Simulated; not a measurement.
# CO on a InP(100) slab cut from the Fm-3m phase: a line through an energy map

Aim: follow the energy of CO on a InP(100) slab cut from the Fm-3m phase (4 atoms of substrate and one adsorbate in a 1 × 1 cell) along one coordinate, position of O5 along the second surface vector, from above P4, with the other held at position of O5 along the first surface vector, from above P4 = 0.000.

Program: an electronic-structure code. Level of theory: DFT PBE+D3(BJ), scalar-relativistic, plane waves, PAW. These are calculated values, not measurements.

3 further runs of the same task are left out: 3 set aside as unsound or not needed.

### Step 1. Starting point

Symmetry: P4mm, No. 99, tetragonal system. The conventional cell has a = 3.867 Å, b = 3.867 Å, c = 21.351 Å, α = 90.00°, β = 90.00°, γ = 90.00°. Around In (site symmetry 4mm) lie 5 P at 2.73 to 2.80 Å. Around P (site symmetry 4mm) lie 5 In at 2.62 to 2.73 Å. Around In (site symmetry 4mm) lie 5 P at 2.62 to 2.74 Å. P (site symmetry 4mm) has 5 In at 2.74 to 2.80 Å as nearest neighbours. O (site symmetry 4mm) has 1 C at 1.15 Å as nearest neighbours. C (site symmetry 4mm) is surrounded by 1 O at 1.15 Å.

Structure file:

```cif
data_structure
_symmetry_space_group_name_H-M 'P 1'
_symmetry_Int_Tables_number 1
_cell_length_a 3.8669
_cell_length_b 3.8669
_cell_length_c 21.3505
_cell_angle_alpha 90.000
_cell_angle_beta 90.000
_cell_angle_gamma 90.000
_cell_volume 319.26
loop_
_atom_site_label
_atom_site_type_symbol
_atom_site_fract_x
_atom_site_fract_y
_atom_site_fract_z
_atom_site_occupancy
In1 In 0.50000 0.50000 0.18735 1
P1 P 0.00000 0.00000 0.18735 1
In2 In 0.00000 0.00000 0.31027 1
P2 P 0.50000 0.50000 0.31852 1
O1 O 0.50000 0.50000 0.45435 1
C1 C 0.50000 0.50000 0.50821 1
```

This is the geometry of the first run shown, built on a cell relaxed beforehand with the same method.

### Step 2. Plan of the line

Atoms count from 1 in the order of the input.

CO (O end down) is moved over the surface cell at a fixed height above a rigid substrate; the origin of the map has the adsorbate above P4; the height is held at 2.90 Å.

First coordinate, position of O5 along the first surface vector, from above P4: 8 values from 0.000 to 0.875, periodic. Second coordinate, position of O5 along the second surface vector, from above P4: 8 values from 0.000 to 0.875, periodic.

Nothing else is relaxed. Points are written as (first, second).

The two vectors of the plane (Å): (3.867, 0.000, 0.000); (0.000, 3.867, 0.000).

### Step 3. Grid point (0/8, 0/8) of the map's two axes

The cell repeats along c, and a dipole correction in the vacuum removes the field between the copies.

Contents of input.yaml:

```yaml
crystal:
  lattice:
    - [3.8669154089, 0.0, 0.0]
    - [0.0, 3.8669154089, 0.0]
    - [0.0, 0.0, 21.3505333627]
  atoms:
    - { symbol: In, position: [0.5, 0.5, 0.1873489497] }
    - { symbol: P, position: [0.0, 0.0, 0.1873489497] }
    - { symbol: In, position: [0.0, 0.0, 0.3102692295] }
    - { symbol: P, position: [0.5, 0.5, 0.3185181956] }
    - { symbol: O, position: [0.5, 0.5, 0.4543461841] }
    - { symbol: C, position: [0.5, 0.5, 0.5082090072] }
basis:
  ecutwfc: 420
kpoints:
  mp_grid: { grid: [7, 7, 1] }
hamiltonian:
  xc: pbe
  pseudopotentials: { kind: paw, paw: { folder: soft_1 } }
  dispersion: d3bj
scf:
  occupations: { method: gaussian, width: 0.1 }
output:
  forces: true
  eigenvalues: true
efield:
  axis: 3
  dipole_correction: true
  ramp_width: 0.04
```

On the command line:

```console
> dft run input.yaml --threads 1 --pin off --max-ram 3072MiB --backend cpu --events-out ev --progress --plain --runs-dir out
```

What it wrote, shortened:

```text
Warning: RAYON_NUM_THREADS=1 ignored (pool sized by the plan → 1); use --threads N
[...]
Pseudopotentials: kind: paw
Pseudopotential: In, paw, valence charge 13, recommended cutoff 420 eV (normal), <dir>
Pseudopotential: P, paw, valence charge 5, recommended cutoff 420 eV (normal), <dir>
Pseudopotential: O, paw, valence charge 6, recommended cutoff 420 eV (normal), <dir>
Pseudopotential: C, paw, valence charge 4, recommended cutoff 420 eV (normal), <dir>
Functional definition: PBE
[...]
Crystal: 6 atoms, lattice volume = 319.255 Å³
Basis set: ecut = 420 eV, 6295 PW (Γ), exchange–correlation on 54×54×288 points (8 copies of the dense FFT grid, shifted against one another)
Bands: 29, of which v1, the nominal top of the filled ones, is band 23 counted from 1 (22 counted from 0)
Symmetry: 8 space group operations
Space group: P4mm (ITA 99), of the structure as read, at distance tolerance 6.8e-5 Å
k-points: 10 of 49
[...]
SCF iter   1: F=—  HF=-13525.613239 eV  |F-HF|=—  |Δ(HF+E_count)|=         —  Δρ=3.96e-2  dr2=6.16e0  ethr=3.10e-3  p=0.000 e·Å  D=7.42e-8 V/Å  ΔV_dip=-0.00 eV  dr2_dipole=7.11e-7  V_vac-E_F(+/−)=6.27/6.27 eV  ⟨swp⟩=9.2  Hψ=1651  notcnv=0
[...]
SCF iter  12: F=-13523.934416 eV  HF=-13523.934416 eV  |F-HF|=8.29e-9  |Δ(HF+E_count)|=   8.07e-9  Δρ=1.49e-6  dr2=2.35e-8  ethr=2.17e-10  p=-0.029 e·Å  D=-1.66e-2 V/Å  ΔV_dip=0.35 eV  dr2_dipole=5.50e-9  V_vac-E_F(+/−)=4.84/4.49 eV  ⟨swp⟩=14.7  Hψ=1453  notcnv=0
[...]
SCF converged after 12 iterations
Free energy (F): -13523.934416 eV
[...]
E sigma→0 (E₀):  -13523.922422 eV
Entropy (-TS):   -0.023989 eV (-3.998 meV/atom)
Fermi energy:    -0.263438 eV
Dipole field:    D = -0.016674 V/Å  (p = -0.029419 e·Å, saw-weighted, corrected)
Work function:   Φ+ = 4.8448 eV   Φ− = 4.4888 eV
Levels:          The Fermi level and band energies are counted from a zero that moves with the ramp; work functions are not
[...]
--- Forces (eV/Å), atoms counted from 1 ---
  atom   1  In    -0.00000000     0.00000000     0.60378225
  atom   2  P      0.00000000     0.00000000    -0.49774372
  atom   3  In    -0.00000000     0.00000000    -0.02124474
  atom   4  P     -0.00000000     0.00000000    -0.55863304
  atom   5  O     -0.00000000     0.00000000     1.90580141
  atom   6  C      0.00000000     0.00000000    -1.43192499
[...]
--- Band table (eV; the first three rows and the last of 10) ---
[...]
```

It took 3.8 s on 1 thread of AMD EPYC 9R45 (Zen 5), shared host; peak memory 0.48 GiB.

Read from this run: work function 4.84 eV (top face), 4.49 eV (bottom face); dipole along +c -0.029 e·Å per cell.

### Step 4. The run at (0/8, 1/8) of the map's two axes

input.yaml: that of step 3 with these lines changed.

```diff
@@ -10,4 +10,4 @@
     - { symbol: P, position: [0.5, 0.5, 0.3185181956] }
-    - { symbol: O, position: [0.5, 0.5, 0.4543461841] }
-    - { symbol: C, position: [0.5, 0.5, 0.5082090072] }
+    - { symbol: O, position: [0.5, 0.625, 0.4543461841] }
+    - { symbol: C, position: [0.5, 0.625, 0.5082090072] }
 basis:
```

On the command line:

```console
> dft run input.yaml --threads 1 --pin off --max-ram 3072MiB --backend cpu --events-out ev --progress --plain --runs-dir out
```

What it wrote, shortened:

```text
Warning: RAYON_NUM_THREADS=1 ignored (pool sized by the plan → 1); use --threads N
[...]
[... 6 set-up lines as earlier in the session ...]
[...]
Crystal: 6 atoms, lattice volume = 319.255 Å³
Basis set: ecut = 420 eV, 6295 PW (Γ), exchange–correlation on 54×54×288 points (8 copies of the dense FFT grid, shifted against one another)
Bands: 29, of which v1, the nominal top of the filled ones, is band 23 counted from 1 (22 counted from 0)
Symmetry: 2 space group operations
Space group: Pm (ITA 6), of the structure as read, at distance tolerance 6.8e-5 Å
[...]
SCF converged after 12 iterations
Free energy (F): -13523.954569 eV
[...]
E sigma→0 (E₀):  -13523.942378 eV
Entropy (-TS):   -0.024381 eV (-4.064 meV/atom)
Fermi energy:    -0.296298 eV
Dipole field:    D = -0.019177 V/Å  (p = -0.033834 e·Å, saw-weighted, corrected)
Work function:   Φ+ = 4.9079 eV   Φ− = 4.4985 eV
Levels:          The Fermi level and band energies are counted from a zero that moves with the ramp; work functions are not
[...]
--- Forces (eV/Å), atoms counted from 1 ---
  atom   1  In     0.00000000    -0.00133145     0.59950740
  atom   2  P      0.00000000    -0.00900847    -0.50355631
  atom   3  In     0.00000000     0.00369778    -0.02544573
  atom   4  P      0.00000000    -0.07116766    -0.48563880
  atom   5  O      0.00000000     0.10436302     1.84131669
  atom   6  C      0.00000000    -0.02662076    -1.42617821
[...]
--- Band table (eV; the first three rows and the last of 16) ---
[...]
```

Run time: 6.1 s. Hardware: 1 thread of AMD EPYC 9R45 (Zen 5), shared host; peak memory 0.52 GiB.

This gives work function 4.91 eV (top face), 4.50 eV (bottom face); dipole along +c -0.034 e·Å per cell.

### Step 5. Point (0/8, 2/8) of the map's two axes

input.yaml: that of step 4 with these lines changed.

```diff
@@ -10,4 +10,4 @@
     - { symbol: P, position: [0.5, 0.5, 0.3185181956] }
-    - { symbol: O, position: [0.5, 0.625, 0.4543461841] }
-    - { symbol: C, position: [0.5, 0.625, 0.5082090072] }
+    - { symbol: O, position: [0.5, 0.75, 0.4543461841] }
+    - { symbol: C, position: [0.5, 0.75, 0.5082090072] }
 basis:
```

On the command line:

```console
> dft run input.yaml --threads 1 --pin off --max-ram 3072MiB --backend cpu --events-out ev --progress --plain --runs-dir out
```

What it wrote, shortened:

```text
Warning: RAYON_NUM_THREADS=1 ignored (pool sized by the plan → 1); use --threads N
[...]
[... 6 set-up lines as earlier in the session ...]
[...]
Crystal: 6 atoms, lattice volume = 319.255 Å³
Basis set: ecut = 420 eV, 6295 PW (Γ), exchange–correlation on 54×54×288 points (8 copies of the dense FFT grid, shifted against one another)
Bands: 29, of which v1, the nominal top of the filled ones, is band 23 counted from 1 (22 counted from 0)
[... 2 set-up lines as earlier in the session ...]
[...]
SCF converged after 12 iterations
Free energy (F): -13524.000717 eV
[...]
E sigma→0 (E₀):  -13523.988215 eV
Entropy (-TS):   -0.025004 eV (-4.167 meV/atom)
Fermi energy:    -0.360327 eV
Dipole field:    D = -0.023921 V/Å  (p = -0.042204 e·Å, saw-weighted, corrected)
Work function:   Φ+ = 5.0282 eV   Φ− = 4.5175 eV
Levels:          The Fermi level and band energies are counted from a zero that moves with the ramp; work functions are not
[...]
--- Forces (eV/Å), atoms counted from 1 ---
  atom   1  In     0.00000000    -0.00205177     0.59225170
  atom   2  P      0.00000000    -0.01141222    -0.51678783
  atom   3  In     0.00000000     0.00619485    -0.03219843
  atom   4  P      0.00000000    -0.09493944    -0.32673489
  atom   5  O      0.00000000     0.13526427     1.70674970
  atom   6  C      0.00000000    -0.03309239    -1.42329098
[...]
--- Band table (eV; the first three rows and the last of 16) ---
[...]
```

Run time: 6.8 s. Hardware: 1 thread of AMD EPYC 9R45 (Zen 5), shared host; peak memory 0.52 GiB.

This gives work function 5.03 eV (top face), 4.52 eV (bottom face); dipole along +c -0.042 e·Å per cell.

### Step 6. Grid point (0/8, 3/8) of the map's two axes

input.yaml: that of step 5 with these lines changed.

```diff
@@ -10,4 +10,4 @@
     - { symbol: P, position: [0.5, 0.5, 0.3185181956] }
-    - { symbol: O, position: [0.5, 0.75, 0.4543461841] }
-    - { symbol: C, position: [0.5, 0.75, 0.5082090072] }
+    - { symbol: O, position: [0.5, 0.875, 0.4543461841] }
+    - { symbol: C, position: [0.5, 0.875, 0.5082090072] }
 basis:
```

On the command line:

```console
> dft run input.yaml --threads 1 --pin off --max-ram 3072MiB --backend cpu --events-out ev --progress --plain --runs-dir out
```

What it wrote, shortened:

```text
Warning: RAYON_NUM_THREADS=1 ignored (pool sized by the plan → 1); use --threads N
[...]
[... 6 set-up lines as earlier in the session ...]
[...]
Crystal: 6 atoms, lattice volume = 319.255 Å³
Basis set: ecut = 420 eV, 6295 PW (Γ), exchange–correlation on 54×54×288 points (8 copies of the dense FFT grid, shifted against one another)
Bands: 29, of which v1, the nominal top of the filled ones, is band 23 counted from 1 (22 counted from 0)
[... 2 set-up lines as earlier in the session ...]
[...]
SCF converged after 12 iterations
Free energy (F): -13524.043662 eV
[...]
E sigma→0 (E₀):  -13524.031009 eV
Entropy (-TS):   -0.025306 eV (-4.218 meV/atom)
Fermi energy:    -0.407324 eV
Dipole field:    D = -0.027278 V/Å  (p = -0.048126 e·Å, saw-weighted, corrected)
Work function:   Φ+ = 5.1134 eV   Φ− = 4.5311 eV
Levels:          The Fermi level and band energies are counted from a zero that moves with the ramp; work functions are not
[...]
--- Forces (eV/Å), atoms counted from 1 ---
  atom   1  In     0.00000000    -0.00151372     0.58885386
  atom   2  P      0.00000000    -0.00750037    -0.52849028
  atom   3  In     0.00000000     0.00492323    -0.03536275
  atom   4  P      0.00000000    -0.06329851    -0.18930121
  atom   5  O      0.00000000     0.08826779     1.59482439
  atom   6  C      0.00000000    -0.02081631    -1.43057915
[...]
--- Band table (eV; the first three rows and the last of 16) ---
[...]
```

It took 5.8 s on 1 thread of AMD EPYC 9R45 (Zen 5), shared host; peak memory 0.52 GiB.

This gives work function 5.11 eV (top face), 4.53 eV (bottom face); dipole along +c -0.048 e·Å per cell.

### Step 7. The run at (0/8, 4/8) of the map's two axes

input.yaml: that of step 6 with these lines changed.

```diff
@@ -10,4 +10,4 @@
     - { symbol: P, position: [0.5, 0.5, 0.3185181956] }
-    - { symbol: O, position: [0.5, 0.875, 0.4543461841] }
-    - { symbol: C, position: [0.5, 0.875, 0.5082090072] }
+    - { symbol: O, position: [0.5, 1.0, 0.4543461841] }
+    - { symbol: C, position: [0.5, 1.0, 0.5082090072] }
 basis:
```

On the command line:

```console
> dft run input.yaml --threads 1 --pin off --max-ram 3072MiB --backend cpu --events-out ev --progress --plain --runs-dir out
```

What it wrote, shortened:

```text
Warning: RAYON_NUM_THREADS=1 ignored (pool sized by the plan → 1); use --threads N
[...]
[... 6 set-up lines as earlier in the session ...]
[...]
Crystal: 6 atoms, lattice volume = 319.255 Å³
Basis set: ecut = 420 eV, 6295 PW (Γ), exchange–correlation on 54×54×288 points (8 copies of the dense FFT grid, shifted against one another)
Bands: 29, of which v1, the nominal top of the filled ones, is band 23 counted from 1 (22 counted from 0)
Symmetry: 4 space group operations
Space group: Pmm2 (ITA 25), of the structure as read, at distance tolerance 6.8e-5 Å
k-points: 16 of 49
[...]
SCF converged after 12 iterations
Free energy (F): -13524.060602 eV
[...]
E sigma→0 (E₀):  -13524.047928 eV
Entropy (-TS):   -0.025348 eV (-4.225 meV/atom)
Fermi energy:    -0.422773 eV
Dipole field:    D = -0.028354 V/Å  (p = -0.050025 e·Å, saw-weighted, corrected)
Work function:   Φ+ = 5.1407 eV   Φ− = 4.5353 eV
Levels:          The Fermi level and band energies are counted from a zero that moves with the ramp; work functions are not
[...]
--- Forces (eV/Å), atoms counted from 1 ---
  atom   1  In     0.00000000     0.00000000     0.58837122
  atom   2  P      0.00000000     0.00000000    -0.53282313
  atom   3  In     0.00000000     0.00000000    -0.03581155
  atom   4  P      0.00000000     0.00000000    -0.13791811
  atom   5  O      0.00000000     0.00000000     1.55376534
  atom   6  C      0.00000000     0.00000000    -1.43564694
[...]
--- Band table (eV; the first three rows and the last of 16) ---
[...]
```

Run time: 6 s. Hardware: 1 thread of AMD EPYC 9R45 (Zen 5), shared host; peak memory 0.51 GiB.

Read from this run: work function 5.14 eV (top face), 4.54 eV (bottom face); dipole along +c -0.050 e·Å per cell.

### Step 8. Results

```
position of O5 along the second surface vector, from above P4  step  energy (meV)  slope (meV per unit fraction)  work function of the top face (eV)  dipole moment (e·Å)
                                                        0.000     3           126                              0                                4.84               −0.029
                                                        0.125     4           106                           −301                                4.91               −0.034
                                                        0.250     5            60                           −395                                5.03               −0.042
                                                        0.375     6            17                           −261                                5.11               −0.048
                                                        0.500     7             0                              0                                5.14               −0.050
                                                        0.625     –            17                            261                                5.11               −0.048
                                                        0.750     –            60                            395                                5.03               −0.042
                                                        0.875     –           106                            301                                4.91               −0.034
```

Energies count from the lowest point of the line. Rows without a step come from runs not printed here or follow by symmetry. Slopes come from the forces (and the stress, where the cell changes), not from differences of energies.

What this shows: Along the line the energy is lowest at 0.500. Energies and slopes round the minimum, fitted together, put the minimum at 0.5000, with a curvature of about 2300 meV per (unit fraction)². The highest point computed, at 0.000, lies 126 meV above the lowest. This is one cut through a surface in two coordinates; the map's lowest point lies off it. The host is rigid and the atom is kept to this plane, so wells and barriers of the map are not those of diffusion. Spin polarisation is off in the runs that give these values; a magnetic solution could lie lower.
